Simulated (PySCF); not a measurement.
# C7H14 (1,trans-3-dimethylcyclopentane): levels of theory compared

Wanted: a comparison of 5 runs (B3LYP/def2-SVP, BHLYP/def2-SVP, M06-L/def2-SVP, PBE0/def2-SVP, r2SCAN/def2-SVP) of C7H14 (1,trans-3-dimethylcyclopentane). 

Program for the calculation: PySCF 2.14.0.

**1. Starting point**

The species is C7H14 (21 atoms), meant as a singlet with charge 0. As SMILES, `C[C@@H]1CC[C@@H](C)C1`. Geometry: relaxed at PBE0-D4/def2-TZVP. This is one conformer, not always the lowest.

Some bond lengths: C1–C2 1.516 Å, C2–C3 1.530 Å, C3–C4 1.520 Å, C4–C5 1.530 Å, C5–C6 1.516 Å, C2–C7 1.543 Å, C5–C7 1.543 Å, C1–H8 1.094 Å, C1–H9 1.093 Å, C1–H10 1.095 Å, C2–H11 1.097 Å, C3–H12 1.093 Å, C3–H13 1.097 Å, C4–H14 1.093 Å, C4–H15 1.097 Å, C5–H16 1.097 Å. Some angles: C1–C2–C3 114.4°, C1–C2–C7 114.2°, C3–C2–C7 104.2°, C2–C3–C4 103.4°, C3–C4–C5 103.4°, C4–C5–C6 114.4°, C4–C5–C7 104.2°, C6–C5–C7 114.2°, C2–C7–C5 107.0°, C1–C2–H11 108.3°.

**2. A single-point energy at B3LYP/def2-SVP (run 1)**

Input file input.py:

```python
from pyscf import gto, dft

mol = gto.Mole()
mol.atom = '''
C      0.641279    -4.770670     0.836147
C      0.653921    -1.926179     1.176525
C     -1.891087    -0.809332     1.973573
C     -1.668439     1.955715     1.231516
C     -0.428250     1.852933    -1.378139
C      0.845199     4.291133    -2.178457
C      1.368596    -0.439172    -1.228416
H      0.101781    -5.739514     2.579911
H      2.501506    -5.474442     0.276920
H     -0.705964    -5.320618    -0.634098
H      2.024690    -1.455051     2.657994
H     -2.301856    -1.107739     3.975549
H     -3.415170    -1.706479     0.891119
H     -3.469556     2.966416     1.220196
H     -0.416930     2.940848     2.559199
H     -1.918053     1.416595    -2.751460
H     -0.495486     5.862705    -2.234280
H      2.351537     4.793404    -0.852626
H      1.692458     4.122041    -4.055182
H      3.341036     0.176274    -1.156286
H      1.188770    -1.628831    -2.909725
'''
mol.unit = 'bohr'
mol.max_memory = 1860
mol.spin = 0
mol.verbose = 3
mol.basis = 'def2-svp'
mol.build()

ks = dft.RKS(mol, xc='b3lyp')
ks.conv_tol = 1e-10
ks.grids.level = 5
ks.kernel()
if not ks.converged:
    ks = ks.newton().run(ks.mo_coeff, ks.mo_occ)

energy = ks.e_tot
print('Final energy', energy)
```

Started as:

```bash
$ OMP_NUM_THREADS=1 python input.py
```

Output:

```text
converged SCF energy = -274.987489244982
Final energy -274.98748924498244
```

Wall time 76 s (1 thread of Intel Xeon at 2.70GHz, shared host); peak memory 1.4 GiB.

**3. The energy at BHLYP/def2-SVP (run 2)**

Input file run.py:

```python
from pyscf import gto, dft

molecule = gto.M(
    atom='''
C        0.339350      -2.524530       0.442470
C        0.346040      -1.019290       0.622590
C       -1.000720      -0.428280       1.044370
C       -0.882900       1.034920       0.651690
C       -0.226620       0.980530      -0.729280
C        0.447260       2.270770      -1.152790
C        0.724230      -0.232400      -0.650050
H        0.053860      -3.037220       1.365230
H        1.323740      -2.896950       0.146540
H       -0.373580      -2.815550      -0.335550
H        1.071420      -0.769980       1.406550
H       -1.218090      -0.586190       2.103770
H       -1.807230      -0.903030       0.471560
H       -1.836010       1.569760       0.645700
H       -0.220630       1.556230       1.354270
H       -1.014990       0.749630      -1.456010
H       -0.262200       3.102410      -1.182330
H        1.244380       2.536560      -0.451190
H        0.895610       2.181290      -2.145910
H        1.768000       0.093280      -0.611880
H        0.629070      -0.861940      -1.539760
''',
    basis='def2-svp',
    charge=0,
    verbose=4,
    max_memory=1860,
)

mf = dft.RKS(molecule)
mf.xc = 'bhandhlyp'
mf.conv_tol = 1e-10
mf.grids.level = 5
mf.kernel()
if not mf.converged:
    mf = mf.newton().run(mf.mo_coeff, mf.mo_occ)

energy = mf.e_tot
print('Final energy', energy)
```

Started as:

```bash
$ OMP_NUM_THREADS=1 python run.py
```

Output:

```text
PySCF version 2.14.0

[... 87 lines left out ...]
converged SCF energy = -274.804338962859
Final energy -274.8043389628591
```

Wall time 68 s (1 thread of Intel Xeon at 2.70GHz, shared host); peak memory 1.4 GiB.

**4. The energy at M06-L/def2-SVP (run 3)**

Input file geometry.xyz:

```xyz
21

C      0.339350    -2.524530     0.442470
C      0.346040    -1.019290     0.622590
C     -1.000720    -0.428280     1.044370
C     -0.882900     1.034920     0.651690
C     -0.226620     0.980530    -0.729280
C      0.447260     2.270770    -1.152790
C      0.724230    -0.232400    -0.650050
H      0.053860    -3.037220     1.365230
H      1.323740    -2.896950     0.146540
H     -0.373580    -2.815550    -0.335550
H      1.071420    -0.769980     1.406550
H     -1.218090    -0.586190     2.103770
H     -1.807230    -0.903030     0.471560
H     -1.836010     1.569760     0.645700
H     -0.220630     1.556230     1.354270
H     -1.014990     0.749630    -1.456010
H     -0.262200     3.102410    -1.182330
H      1.244380     2.536560    -0.451190
H      0.895610     2.181290    -2.145910
H      1.768000     0.093280    -0.611880
H      0.629070    -0.861940    -1.539760
```

Input file job.py:

```python
from pyscf import gto, dft

mol = gto.Mole()
mol.atom = 'geometry.xyz'
mol.charge = 0
mol.basis = 'def2-svp'
mol.max_memory = 1860
mol.verbose = 4
mol.build()

ks = dft.RKS(mol)
ks.xc = 'm06-l'
ks.conv_tol = 1e-10
ks.grids.level = 5
ks.kernel()
if not ks.converged:
    ks = ks.newton().run(ks.mo_coeff, ks.mo_occ)

e_tot = ks.e_tot
print('E(%s) = %.9f' % ('M06-L', e_tot))
```

Started as:

```bash
$ OMP_NUM_THREADS=1 python job.py
```

Output:

```text
PySCF version 2.14.0

[... 89 lines left out ...]
converged SCF energy = -274.944964108659
E(M06-L) = -274.944964109
```

It took 2.3 min on 1 thread of Intel Xeon at 2.70GHz, shared host; peak memory 1.5 GiB.

Run 4 isn't shown in full; the table further down has it.

**5. A single-point energy at r2SCAN/def2-SVP (run 5)**

Input file input.py:

```python
from pyscf import gto, dft

mol = gto.Mole()
mol.atom = '''
C    0.339350  -2.524530   0.442470
C    0.346040  -1.019290   0.622590
C   -1.000720  -0.428280   1.044370
C   -0.882900   1.034920   0.651690
C   -0.226620   0.980530  -0.729280
C    0.447260   2.270770  -1.152790
C    0.724230  -0.232400  -0.650050
H    0.053860  -3.037220   1.365230
H    1.323740  -2.896950   0.146540
H   -0.373580  -2.815550  -0.335550
H    1.071420  -0.769980   1.406550
H   -1.218090  -0.586190   2.103770
H   -1.807230  -0.903030   0.471560
H   -1.836010   1.569760   0.645700
H   -0.220630   1.556230   1.354270
H   -1.014990   0.749630  -1.456010
H   -0.262200   3.102410  -1.182330
H    1.244380   2.536560  -0.451190
H    0.895610   2.181290  -2.145910
H    1.768000   0.093280  -0.611880
H    0.629070  -0.861940  -1.539760
'''
mol.verbose = 4
mol.charge = 0
mol.basis = 'def2-svp'
mol.max_memory = 1860
mol.spin = 0
mol.build()

mf = dft.RKS(mol)
mf.xc = 'r2scan'
mf.grids.level = 5
mf.conv_tol = 1e-10
mf.kernel()
if not mf.converged:
    mf = mf.newton().run(mf.mo_coeff, mf.mo_occ)

e_tot = mf.e_tot
print(f'total energy: {e_tot:.8f} hartree')
```

Started as:

```bash
$ OMP_NUM_THREADS=1 python input.py
```

Output:

```text
PySCF version 2.14.0

[... 92 lines left out ...]
converged SCF energy = -274.805356054612
total energy: -274.80535605 hartree
```

Run time: 2.2 min. Hardware: 1 thread of Intel Xeon at 2.70GHz, shared host; peak memory 1.5 GiB.

**6. The series**

```tsv
run	level	energy (Eh)	dipole moment (D)	HOMO energy (eV)	LUMO energy (eV)	wall time
1	B3LYP/def2-SVP	-274.987489	0.02	-8.25	1.43	76 s
2	BHLYP/def2-SVP	-274.804339	0.02	-9.81	2.46	68 s
3	M06-L/def2-SVP	-274.944964	0.02	-7.30	1.81	2.3 min
4	PBE0/def2-SVP	-274.652462	0.02	-8.44	1.76	74 s
5	r2SCAN/def2-SVP	-274.805356	0.02	-7.35	1.54	2.2 min
```

**7. Outcome**

| quantity | value |
| --- | --- |
| run 5: total energy | -274.80536 Eh |
| run 5: dipole moment | 0.02 D |
| run 5: HOMO energy | -7.35 eV |
| run 5: LUMO energy | 1.54 eV |
| run 5: HOMO–LUMO gap | 8.89 eV |

The HOMO–LUMO gap runs from 8.89 eV (r2SCAN/def2-SVP) to 12.26 eV (BHLYP/def2-SVP). Totals of different functionals can't be ranked against each other. All runs together took 8.2 min, the longest 2.3 min.
